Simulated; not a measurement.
# Al4Ir: from a guess to a relaxed structure

The task: take a trial cell of Al4Ir to zero force and stress.

Program: an electronic-structure code. Level of theory: DFT PBE, scalar-relativistic, plane waves, PAW. These are calculated values, not measurements.

### Step 1. The structure to begin with

The structure is orthorhombic, space group Immm (No. 71). The conventional cell has a = 3.554 Å, b = 5.568 Å, c = 6.438 Å, α = 90.00°, β = 90.00°, γ = 90.00°. Around Al (site symmetry m) lie 4 Al at 2.05 to 2.26 Å. Ir (site symmetry mmm) has 12 Al at 2.47 to 2.63 Å as nearest neighbours.

Coordinates:

```xyz
5
Lattice="-1.7768 2.7838 3.2190 1.7768 -2.7838 3.2190 1.7768 2.7838 -3.2190" Properties=species:S:1:pos:R:3 pbc="T T T"
Al    0.0000    1.1313    2.1925
Al    1.7768    1.6525   -1.0266
Al    1.7768    1.6525    1.0266
Al    0.0000    1.1313    4.2456
Ir    0.0000    0.0000    0.0000
```

Recipe of the guess: species swapped into a database cell of MnB4 (Immm, No. 71), with Ir on the Mn sites and Al on the B sites. Lengths come from tabulated atomic sizes and are only a guess.

### Step 2. The guess as it stands, on a coarse mesh

Contents of input.yaml:

```yaml
crystal:
  lattice:
    - [-1.77683632, 2.78381247, 3.21901769]
    - [1.77683632, -2.78381247, 3.21901769]
    - [1.77683632, 2.78381247, -3.21901769]
  atoms:
    - { symbol: Al, position: [0.54374546, 0.34054764, 0.20319781] }
    - { symbol: Al, position: [0.13734983, 0.34054764, 0.79680219] }
    - { symbol: Al, position: [0.45625454, 0.65945236, 0.79680219] }
    - { symbol: Al, position: [0.86265017, 0.65945236, 0.20319781] }
    - { symbol: Ir, position: [0.0, 0.0, 0.0] }
basis:
  ecutwfc: 420
kpoints:
  mp_grid: { grid: [6, 6, 6] }
hamiltonian:
  xc: pbe
scf:
  occupations: { method: gaussian, width: 0.1 }
  lower_state_search: "off"
output:
  forces: true
  stress: true
  eigenvalues: true
```

Command:

```
$ dft run input.yaml --threads 1 --pin off --max-ram 2560MiB --backend cpu --events-out ev --progress --plain --runs-dir out
```

What it wrote (excerpt; [...] marks lines left out):

```text
Warning: RAYON_NUM_THREADS=1 ignored (pool sized by the plan → 1); use --threads N
[...]
Pseudopotentials: kind: paw
Pseudopotential: Al, paw, valence charge 3, recommended cutoff 420 eV (normal), Al.paw
Pseudopotential: Ir, paw, valence charge 17, recommended cutoff 420 eV (normal), Ir.paw
Functional definition: PBE
[...]
Crystal: 5 atoms, lattice volume = 63.690 Å³
Basis set: ecut = 420 eV, 1251 PW (Γ), exchange–correlation on 64×64×64 points (8 copies of the dense FFT grid, shifted against one another)
Bands: 20, of which v1, the nominal top of the filled ones, is band 15 counted from 1 (14 counted from 0)
Symmetry: 8 space group operations
Space group: Immm (ITA 71), of the structure as read, at distance tolerance 4.0e-5 Å
k-points: 46 of 216
[...]
SCF iter   1: F=—  HF=-14078.733429 eV  |F-HF|=—  |Δ(HF+E_count)|=         —  Δρ=6.63e-3  dr2=1.72e-2  ethr=1.77e-3  ⟨swp⟩=6.4  Hψ=5082  notcnv=0
[...]
SCF iter   7: F=-14078.729535 eV  HF=-14078.729535 eV  |F-HF|=4.42e-9  |Δ(HF+E_count)|=   6.40e-8  Δρ=4.33e-6  dr2=1.69e-8  ethr=3.45e-10  ⟨swp⟩=7.9  Hψ=4258  notcnv=0
[...]
SCF converged after 7 iterations
Free energy (F): -14078.729535 eV
[...]
E sigma→0 (E₀):  -14078.722083 eV
Entropy (-TS):   -0.014903 eV (-2.981 meV/atom)
Fermi energy:    14.985320 eV
[...]
--- Forces (eV/Å), atoms counted from 1 ---
  atom   1  Al     0.00000000     1.36279304    -1.26422619
  atom   2  Al     0.00000000    -1.36279304    -1.26422619
  atom   3  Al     0.00000000    -1.36279304     1.26422619
  atom   4  Al     0.00000000     1.36279304     1.26422619
  atom   5  Ir     0.00000000     0.00000000     0.00000000
[...]
--- Stress (GPa, compression-positive) ---
       76.128689       0.000000       0.000000
        0.000000      36.618523       0.000000
        0.000000       0.000000     107.455605
  P = ⅓ Tr σ = 73.4009 GPa (734.009 kbar)
--- Band table (eV; the first three rows and the last of 46) ---
  k-point 0: bands = ["-78.3688", "-35.4855", "-35.3744", "-35.1369", "1.4941", "6.7342", "8.6283", "9.6882", "9.8024", "9.8263", "9.8812", "9.9540", "11.4835", "15.2839", "16.1963", "16.3417", "16.9094", "17.5502", "17.5987", "18.1660"]
[...]
```

Run time: 3.7 s. Hardware: 1 thread of Arm Neoverse V1, shared host; peak memory 0.34 GiB.

From the probe: pressure 73.4 GPa, largest force 1.86 eV/Å, gap on this mesh none (metal). A cheap, loose relaxation comes first.

### Step 3. Rough relaxation on the coarse mesh

input.yaml: that of step 2 with these lines changed.

```diff
@@ -24 +24,6 @@
   eigenvalues: true
+relax:
+  adjacent_minimum: "off"
+  f_tol: 0.04
+  max_steps: 70
+  cell: { stress_tol: 0.4 }
```

Command:

```
$ dft run input.yaml --threads 1 --pin off --max-ram 2560MiB --backend cpu --events-out ev --progress --plain --runs-dir out
```

What it wrote:

```text
Warning: RAYON_NUM_THREADS=1 ignored (pool sized by the plan → 1); use --threads N
Engine: dft, aarch64-unknown-linux-gnu
[... 4 set-up lines as earlier in the session ...]
  parameter kappa = 0.804
  parameter beta = 0.06672455060314922
  exchange = pbe_x(kappa = kappa, mu = beta*pi^2/3)
  correlation = pbe_c(beta = beta)
Crystal: 5 atoms, lattice volume = 63.690 Å³
Basis set: ecut = 420 eV, 1251 PW (Γ), exchange–correlation on 64×64×64 points (8 copies of the dense FFT grid, shifted against one another)
Bands: 20, of which v1, the nominal top of the filled ones, is band 15 counted from 1 (14 counted from 0)
[... 2 set-up lines as earlier in the session ...]
k-points: 46 of 216
Non-local potential: Al, projectors of the file, l = 0: 2, l = 1: 2, l = 2: 1
Non-local potential: Ir, projectors of the file, l = 0: 3, l = 1: 2, l = 2: 2, l = 3: 1
PAW form: soft (Blöchl's): semilocal exchange-correlation on the pseudo side does not see the compensation charge
PAW one-centre angular grid: Al, 110 points (default); XC on 64 Gauss nodes
PAW one-centre angular grid: Ir, 590 points (default); XC on 64 Gauss nodes
Initial density: superposition of atomic densities (neutral atoms: chi_scale 0, normalization atom), corrected by the library's trained network
Initial wavefunctions: pseudopotential atomic-orbital guess
Functional: x = pbe(κ = 0.804, μ = 0.2195149727645171), c = pbe(β = 0.06672455060314922)
SCF iter   1: F=—  HF=-14078.733429 eV  |F-HF|=—  |Δ(HF+E_count)|=         —  Δρ=6.63e-3  dr2=1.72e-2  ethr=1.77e-3  ⟨swp⟩=6.4  Hψ=5082  notcnv=0
preconditioner: auto → Kerker (q_TF=auto, 2.393 Å⁻¹)  [metal: Δε(μ)=0.079 eV  Ē_g=8.090 eV  σ=0.100 eV  W_gap=0.40  n_scr=16 (ndim 8)  ℏωp=21.3 eV  f_vac=0.000  D(μ)=2.86/eV (n_scr^D=16)]
SCF iter   2: F=—  HF=-14078.731004 eV  |F-HF|=—  |Δ(HF+E_count)|=   2.43e-3  Δρ=3.61e-3  dr2=6.66e-3  ethr=5.91e-5  ⟨swp⟩=1.0  Hψ=1291  notcnv=0
SCF iter   3: F=—  HF=-14078.729819 eV  |F-HF|=—  |Δ(HF+E_count)|=   1.18e-3  Δρ=1.04e-3  dr2=9.18e-4  ethr=2.30e-5  ⟨swp⟩=2.7  Hψ=1352  notcnv=0
SCF iter   4: F=—  HF=-14078.729636 eV  |F-HF|=—  |Δ(HF+E_count)|=   1.83e-4  Δρ=3.31e-4  dr2=7.66e-5  ethr=3.16e-6  ⟨swp⟩=2.3  Hψ=1300  notcnv=0
SCF iter   5: F=—  HF=-14078.729535 eV  |F-HF|=—  |Δ(HF+E_count)|=   1.01e-4  Δρ=5.94e-5  dr2=3.90e-6  ethr=2.64e-7  ⟨swp⟩=2.3  Hψ=1351  notcnv=0
SCF iter   6: F=—  HF=-14078.729535 eV  |F-HF|=—  |Δ(HF+E_count)|=   1.87e-7  Δρ=1.96e-5  dr2=3.70e-7  ethr=1.34e-8  ⟨swp⟩=2.5  Hψ=1351  notcnv=0
SCF iter   7: F=-14078.729535 eV  HF=-14078.729535 eV  |F-HF|=4.41e-9  |Δ(HF+E_count)|=   6.40e-8  Δρ=4.33e-6  dr2=1.69e-8  ethr=3.45e-10  ⟨swp⟩=7.9  Hψ=4258  notcnv=0
SCF 1 converged in 7 iterations: F = -14078.729535 eV  dr2 = 1.69e-8
relax step   1: F+E_penalty+E_count = -14078.72953470 eV  Δ(F+E_penalty+E_count) = +0.000e0 eV  max|allowed force component| = 1.363e0 eV/Å  Δτ_max = 0.0000 Å  P = +73.401 GPa  Ω = 63.690 Å³  (7 SCF iters, dr2 threshold 1.00e-7 eV, accepted)
Crystal: 5 atoms, lattice volume = 70.564 Å³
Basis set: ecut = 420 eV, 1353 PW (Γ), exchange–correlation on 64×64×64 points (8 copies of the dense FFT grid, shifted against one another)
Initial density: handed on by an earlier stage of this run
Initial wavefunctions: those handed on with the density
iter 1 solved again at ethr=6.50e-4 eV; its pass at ethr=3.10e-3 eV (dr2=1.89e-1 eV) is discarded
SCF iter   1: F=—  HF=-14081.777281 eV  |F-HF|=—  |Δ(HF+E_count)|=         —  Δρ=1.29e-2  dr2=1.90e-1  ethr=6.50e-4  ⟨swp⟩=1.0  Hψ=5645  notcnv=0
preconditioner: auto → Kerker (q_TF=auto, 2.352 Å⁻¹)  [metal: Δε(μ)=0.019 eV  Ē_g=7.539 eV  σ=0.100 eV  W_gap=0.11  n_scr=16 (ndim 8)  ℏωp=20.3 eV  f_vac=0.000  D(μ)=3.44/eV (n_scr^D=36)]
SCF iter   2: F=—  HF=-14081.741384 eV  |F-HF|=—  |Δ(HF+E_count)|=   3.59e-2  Δρ=6.53e-3  dr2=4.73e-2  ethr=6.50e-4  ⟨swp⟩=1.0  Hψ=920  notcnv=0
SCF iter   3: F=—  HF=-14081.730385 eV  |F-HF|=—  |Δ(HF+E_count)|=   1.10e-2  Δρ=1.08e-3  dr2=9.15e-4  ethr=1.63e-4  ⟨swp⟩=2.5  Hψ=1255  notcnv=0
SCF iter   4: F=—  HF=-14081.730243 eV  |F-HF|=—  |Δ(HF+E_count)|=   1.42e-4  Δρ=2.09e-4  dr2=4.23e-5  ethr=3.15e-6  ⟨swp⟩=2.2  Hψ=1405  notcnv=0
SCF iter   5: F=—  HF=-14081.730229 eV  |F-HF|=—  |Δ(HF+E_count)|=   1.38e-5  Δρ=5.96e-5  dr2=4.19e-6  ethr=1.46e-7  ⟨swp⟩=2.4  Hψ=1379  notcnv=0
SCF iter   6: F=-14081.730229 eV  HF=-14081.730229 eV  |F-HF|=6.31e-10  |Δ(HF+E_count)|=   5.11e-9  Δρ=1.55e-5  dr2=3.14e-7  ethr=1.72e-9  ⟨swp⟩=6.9  Hψ=4398  notcnv=0
SCF 2 converged in 6 iterations: F = -14081.730229 eV  dr2 = 3.14e-7
relax step   2: F+E_penalty+E_count = -14081.73022915 eV  Δ(F+E_penalty+E_count) = -3.001e0 eV  max|allowed force component| = 1.275e0 eV/Å  Δτ_max = 0.0268 Å  P = +41.278 GPa  Ω = 70.564 Å³  energy of the carried Pulay correction = -3.669e-3 eV  (6 SCF iters, dr2 threshold 5.00e-7 eV, accepted)
Crystal: 5 atoms, lattice volume = 76.677 Å³
Basis set: ecut = 420 eV, 1505 PW (Γ), exchange–correlation on 64×64×64 points (8 copies of the dense FFT grid, shifted against one another)
iter 1 solved again at ethr=4.97e-4 eV; its pass at ethr=3.10e-3 eV (dr2=1.44e-1 eV) is discarded
SCF iter   1: F=—  HF=-14083.529358 eV  |F-HF|=—  |Δ(HF+E_count)|=         —  Δρ=1.04e-2  dr2=1.46e-1  ethr=4.97e-4  ⟨swp⟩=1.0  Hψ=5607  notcnv=0
preconditioner: auto → Kerker (q_TF=auto, 2.320 Å⁻¹)  [metal: Δε(μ)=0.042 eV  Ē_g=7.092 eV  σ=0.100 eV  W_gap=0.23  n_scr=16 (ndim 8)  ℏωp=19.4 eV  f_vac=0.000  D(μ)=2.78/eV (n_scr^D=16)]
SCF iter   2: F=—  HF=-14083.505496 eV  |F-HF|=—  |Δ(HF+E_count)|=   2.39e-2  Δρ=5.23e-3  dr2=3.63e-2  ethr=4.97e-4  ⟨swp⟩=1.0  Hψ=920  notcnv=0
SCF iter   3: F=—  HF=-14083.498709 eV  |F-HF|=—  |Δ(HF+E_count)|=   6.79e-3  Δρ=8.87e-4  dr2=7.69e-4  ethr=1.25e-4  ⟨swp⟩=2.2  Hψ=1216  notcnv=0
SCF iter   4: F=—  HF=-14083.498717 eV  |F-HF|=—  |Δ(HF+E_count)|=   7.13e-6  Δρ=2.25e-4  dr2=6.68e-5  ethr=2.65e-6  ⟨swp⟩=2.5  Hψ=1467  notcnv=0
SCF iter   5: F=—  HF=-14083.498748 eV  |F-HF|=—  |Δ(HF+E_count)|=   3.18e-5  Δρ=9.51e-5  dr2=1.46e-5  ethr=2.30e-7  ⟨swp⟩=2.0  Hψ=1369  notcnv=0
SCF iter   6: F=—  HF=-14083.498749 eV  |F-HF|=—  |Δ(HF+E_count)|=   6.58e-7  Δρ=2.22e-5  dr2=8.26e-7  ethr=5.03e-8  ⟨swp⟩=2.4  Hψ=1305  notcnv=0
SCF iter   7: F=-14083.498749 eV  HF=-14083.498749 eV  |F-HF|=4.78e-9  |Δ(HF+E_count)|=   2.50e-7  Δρ=5.76e-6  dr2=4.18e-8  ethr=1.72e-9  ⟨swp⟩=5.4  Hψ=3945  notcnv=0
SCF 3 converged in 7 iterations: F = -14083.498749 eV  dr2 = 4.18e-8
relax step   3: F+E_penalty+E_count = -14083.49874933 eV  Δ(F+E_penalty+E_count) = -1.769e0 eV  max|allowed force component| = 9.947e-1 eV/Å  Δτ_max = 0.0463 Å  P = +21.151 GPa  Ω = 76.677 Å³  energy of the carried Pulay correction = -6.633e-3 eV  (7 SCF iters, dr2 threshold 5.00e-7 eV, accepted)
[... from here on, the SCF cycles and remarks between the steps are left out ...]
relax step   4: F+E_penalty+E_count = -14084.46403150 eV  Δ(F+E_penalty+E_count) = -9.653e-1 eV  max|allowed force component| = 6.709e-1 eV/Å  Δτ_max = 0.0625 Å  P = +8.767 GPa  Ω = 81.252 Å³  energy of the carried Pulay correction = -8.688e-3 eV  (7 SCF iters, dr2 threshold 5.00e-7 eV, accepted)
relax step   5: F+E_penalty+E_count = -14084.92056267 eV  Δ(F+E_penalty+E_count) = -4.565e-1 eV  max|allowed force component| = 2.975e-1 eV/Å  Δτ_max = 0.0767 Å  P = +2.245 GPa  Ω = 83.419 Å³  energy of the carried Pulay correction = -9.618e-3 eV  (6 SCF iters, dr2 threshold 5.00e-7 eV, accepted)
relax step   6: F+E_penalty+E_count = -14085.02220169 eV  Δ(F+E_penalty+E_count) = -1.016e-1 eV  max|allowed force component| = 2.313e-1 eV/Å  Δτ_max = 0.0674 Å  P = +0.040 GPa  Ω = 84.022 Å³  energy of the carried Pulay correction = -9.872e-3 eV  (6 SCF iters, dr2 threshold 5.00e-7 eV, accepted)
relax step   7: F+E_penalty+E_count = -14085.07250731 eV  Δ(F+E_penalty+E_count) = -5.031e-2 eV  max|allowed force component| = 5.921e-2 eV/Å  Δτ_max = 0.0456 Å  P = -1.252 GPa  Ω = 84.933 Å³  energy of the carried Pulay correction = -1.025e-2 eV  (6 SCF iters, dr2 threshold 5.00e-7 eV, accepted)
relax step   8: F+E_penalty+E_count = -14085.07874639 eV  Δ(F+E_penalty+E_count) = -6.239e-3 eV  max|allowed force component| = 8.651e-2 eV/Å  Δτ_max = 0.0071 Å  P = +0.480 GPa  Ω = 83.860 Å³  energy of the carried Pulay correction = -9.805e-3 eV  (6 SCF iters, dr2 threshold 5.00e-7 eV, accepted)
relax step   9: F+E_penalty+E_count = -14085.08076004 eV  Δ(F+E_penalty+E_count) = -2.014e-3 eV  max|allowed force component| = 2.344e-3 eV/Å  Δτ_max = 0.0005 Å  P = -0.016 GPa  Ω = 84.126 Å³  energy of the carried Pulay correction = -9.916e-3 eV  (6 SCF iters, dr2 threshold 5.00e-7 eV, accepted)
relax step  10: F+E_penalty+E_count = -14085.27600515 eV  Δ(F+E_penalty+E_count) = -1.952e-1 eV  max|allowed force component| = 1.177e-2 eV/Å  Δτ_max = 0.0000 Å  P = +2.541 GPa  Ω = 84.126 Å³  stress off target by 5.87e0 GPa  SCF on the basis re-selected at this cell (its energy is not comparable with the rows above)  (6 SCF iters)
relax step  11: F+E_penalty+E_count = -14085.33210749 eV  Δ(F+E_penalty+E_count) = -5.610e-2 eV  max|allowed force component| = 9.607e-3 eV/Å  Δτ_max = 0.0239 Å  P = +1.113 GPa  Ω = 85.608 Å³  energy of the carried Pulay correction = -5.462e-4 eV  (6 SCF iters, dr2 threshold 5.00e-7 eV, accepted)
relax step  12: F+E_penalty+E_count = -14085.34075906 eV  Δ(F+E_penalty+E_count) = -8.652e-3 eV  max|allowed force component| = 1.339e-2 eV/Å  Δτ_max = 0.0123 Å  P = +0.047 GPa  Ω = 86.840 Å³  energy of the carried Pulay correction = -1.083e-3 eV  (6 SCF iters, dr2 threshold 5.00e-7 eV, accepted)
iter 1 solved again at ethr=1.70e-7 eV; its pass at ethr=3.10e-3 eV (dr2=4.94e-5 eV) is discarded
SCF iter   1: F=—  HF=-14085.342071 eV  |F-HF|=—  |Δ(HF+E_count)|=         —  Δρ=1.85e-4  dr2=1.09e-6  ethr=1.70e-7  ⟨swp⟩=3.1  Hψ=7554  notcnv=0
preconditioner: auto → Kerker (q_TF=auto, 2.273 Å⁻¹)  [metal: Δε(μ)=0.015 eV  Ē_g=6.456 eV  σ=0.100 eV  W_gap=0.09  n_scr=14 (ndim 8)  ℏωp=18.3 eV  f_vac=0.000  D(μ)=1.82/eV (n_scr^D=14)]
SCF iter   2: F=—  HF=-14085.342143 eV  |F-HF|=—  |Δ(HF+E_count)|=   7.19e-5  Δρ=9.41e-5  dr2=2.80e-7  ethr=3.76e-9  ⟨swp⟩=2.0  Hψ=1235  notcnv=0
iter 3 did not close the SCF: its close was put off for the readings that it lacked (scf_convergence_deferred on its scf_iter line)
SCF iter   3: F=-14085.342169 eV  HF=-14085.342169 eV  |F-HF|=2.86e-9  |Δ(HF+E_count)|=   2.61e-5  Δρ=1.94e-6  dr2=2.18e-9  ethr=9.66e-10  ⟨swp⟩=2.3  Hψ=1453  notcnv=0
iter 4 did not close the SCF: its close was put off for the readings that it lacked (scf_convergence_deferred on its scf_iter line)
SCF iter   4: F=-14085.342169 eV  HF=-14085.342169 eV  |F-HF|=8.00e-11  |Δ(HF+E_count)|=   3.10e-9  Δρ=4.94e-7  dr2=4.92e-10  ethr=7.50e-12  ⟨swp⟩=2.2  Hψ=1555  notcnv=0
iter 5 did not close the SCF: its close was put off for the readings that it lacked (scf_convergence_deferred on its scf_iter line)
SCF iter   5: F=-14085.342169 eV  HF=-14085.342169 eV  |F-HF|=3.64e-12  |Δ(HF+E_count)|=  1.78e-10  Δρ=1.71e-7  dr2=4.77e-11  ethr=1.70e-12  ⟨swp⟩=2.1  Hψ=1251  notcnv=0
SCF iter   6: F=-14085.342169 eV  HF=-14085.342169 eV  |F-HF|=0.00e0  |Δ(HF+E_count)|=  9.09e-12  Δρ=4.90e-8  dr2=3.10e-12  ethr=1.00e-12  ⟨swp⟩=2.2  Hψ=2539  notcnv=0
SCF 13 converged in 6 iterations: F = -14085.342169 eV  dr2 = 3.10e-12
relax step  13: F+E_penalty+E_count = -14085.34216879 eV  Δ(F+E_penalty+E_count) = -1.410e-3 eV  max|allowed force component| = 1.308e-2 eV/Å  Δτ_max = 0.0000 Å  P = +0.045 GPa  Ω = 86.840 Å³  stress off target by 1.72e-1 GPa  SCF on the basis re-selected at this cell (its energy is not comparable with the rows above)  (6 SCF iters)
basis re-selected at this cell: Δ(F+E_penalty+E_count) = -1.410e-3 eV, ΔP = -0.002 GPa vs the last step (what re-selecting the basis moved, of the pressure what is left beyond the Pulay correction that the steps carried, after the strain that the cell walked since its last selection, with what the two solves' SCF thresholds leave and, on support functions, any second-order correction that the steps lacked; it is no measure of the basis error at this ecutwfc). This SCF's stress stands 1.72e-1 GPa from its target on what of the cell is left free (relax.cell.stress_tol is 4.00e-1 GPa) and its largest allowed force component is 1.31e-2 eV/Å (relax.f_tol is 4.00e-2 eV/Å): within both
SCF converged after 6 iterations
Free energy (F): -14085.342169 eV
Harris-Foulkes:  -14085.342169 eV  (|F-HF|=0.00e0)
Internal energy: -14085.333047 eV  (E = F + TS)
E sigma→0 (E₀):  -14085.337608 eV
Entropy (-TS):   -0.009122 eV (-1.824 meV/atom)
Fermi energy:    9.846191 eV
--- Per-component energies (eV) ---
  E_band       = -282.311106
  E_kinetic    = 713.116531
  E_local      = -2513.591039  (includes V_loc(G=0)·N_el)
  E_nonlocal   = 115.600411
  E_hartree    = 1032.173986
  E_xc         = -425.897485
  E_vxc        = -414.412334  (∫ρ·V_xc dr)
  E_paw        = -11093.633392  (= ΣΔE_a)
  E_vpaw       = -247.372742  (= ΣTr[D̂ρ^β])
  E_aug_tail   = 0.000054  (compensation charges beyond the density's cutoff)
  E_ewald      = -1913.102113
  E_smearing   = -0.009122  (= −TS)
  E_closure    = 0.000000  (closes the sum)
  Σ components = -14085.342169   (vs F -14085.342169, Δ=0.00e0)
--- Forces (eV/Å), atoms counted from 1 ---
  atom   1  Al     0.00000000    -0.00962940    -0.01308414
  atom   2  Al     0.00000000     0.00962940    -0.01308414
  atom   3  Al     0.00000000     0.00962940     0.01308414
  atom   4  Al     0.00000000    -0.00962940     0.01308414
  atom   5  Ir     0.00000000     0.00000000    -0.00000000
  max |Σ_I F_I| component: 1.56e-17 eV/Å
--- Stress (GPa, compression-positive) ---
       -0.160824       0.000000       0.000000
        0.000000       0.124143      -0.000000
        0.000000      -0.000000       0.171771
  P = ⅓ Tr σ = 0.0450 GPa (0.450 kbar)
--- Band table (eV; the first three rows and the last of 46) ---
  k-point 0: bands = ["-82.4683", "-39.4440", "-39.3412", "-39.2642", "-0.9453", "4.4925", "5.1972", "5.2332", "6.2381", "6.8350", "7.0346", "7.4977", "8.4898", "8.6029", "10.1240", "10.8297", "11.0652", "11.6368", "11.8366", "12.2313"]
  k-point 1: bands = ["-82.4683", "-39.4440", "-39.3413", "-39.2643", "-0.6084", "4.2280", "4.9243", "4.9380", "5.8423", "6.9146", "6.9717", "7.2940", "8.4811", "8.8848", "8.9094", "10.9093", "11.0794", "11.4178", "12.3067", "12.7599"]
  k-point 2: bands = ["-82.4683", "-39.4441", "-39.3415", "-39.2643", "0.3706", "3.6753", "3.7434", "4.6339", "5.7115", "6.3551", "6.6526", "6.9993", "7.7202", "8.2590", "9.3267", "11.6316", "12.2221", "12.8812", "13.1640", "14.1851"]
  k-point 45: bands = ["-82.4683", "-39.4443", "-39.3413", "-39.2644", "1.7813", "2.2075", "3.8720", "4.2994", "5.5610", "5.8871", "6.3833", "6.6930", "6.9289", "8.4364", "9.9064", "11.2881", "11.9601", "12.1842", "15.4411", "15.9424"]
--- Relaxed structure (11 steps of the walk, 11 accepted, 2 SCFs on fresh bases) ---
  F+E_penalty+E_count = -14085.34216879 eV   max|allowed force component| = 1.308e-2 eV/Å   (the final SCF, on the basis selected at the relaxed cell)
  cell:  # Å, volume = 86.8401 Å³
    - [-2.3550711944835876, 2.650716838192437, 3.4777053773037077]
    - [2.3550711944835876, -2.650716838192437, 3.4777053773037077]
    - [2.3550711944835876, 2.650716838192437, -3.4777053773037077]
  atoms:
    - { symbol: Al, position: [0.574358451281004, 0.32220586862371253, 0.25215258265729146] }
    - { symbol: Al, position: [0.07005328596642102, 0.3222058686237125, 0.7478474173427085] }
    - { symbol: Al, position: [0.42564154871899595, 0.6777941313762874, 0.7478474173427085] }
    - { symbol: Al, position: [0.9299467140335791, 0.6777941313762875, 0.25215258265729146] }
    - { symbol: Ir, position: [-2.7282639381192473e-19, -1.4819705942455436e-19, -1.2462933438737028e-19] }
```

Run time: 55 s. Hardware: 1 thread of Arm Neoverse V1, shared host; peak memory 0.39 GiB.

The steps of the relaxation:

```csv
step,energy from step 1 (eV/cell),largest force component (eV/Å),pressure (GPa),volume (Å³)
1,0.0000,1.3628,73.40,63.69
2,-3.0007,1.2747,41.28,70.56
3,-4.7692,0.9947,21.15,76.68
4,-5.7345,0.6709,8.77,81.25
5,-6.1910,0.2975,2.25,83.42
6,-6.2927,0.2313,0.04,84.02
7,-6.3430,0.0592,-1.25,84.93
8,-6.3492,0.0865,0.48,83.86
9,-6.3512,0.0023,-0.02,84.13
10,-6.5465,0.0118,2.54,84.13
11,-6.6026,0.0096,1.11,85.61
12,-6.6112,0.0134,0.05,86.84
13,-6.6126,0.0131,0.05,86.84
```

Step 1 is the start. Steps 10, 13 each repeat the geometry before them on a plane-wave basis chosen anew, so the energy can jump there without any move.

Lengths and angles in the start's conventional setting:

|  | before | after | change |
| --- | --- | --- | --- |
| a (Å) | 3.554 | 4.710 | +32.5 % |
| b (Å) | 5.568 | 5.301 | -4.8 % |
| c (Å) | 6.438 | 6.955 | +8.0 % |
| volume (Å³/atom) | 12.74 | 17.37 | +36.3 % |
| shortest distance (Å) | 2.053 | 2.473 | +20.5 % |
| space group (0.01 Å) | Immm | Immm | same |

The run keeps the 8 symmetry operations of the start, so it could not have lowered the symmetry.

(Continued in part 2 of 2.)
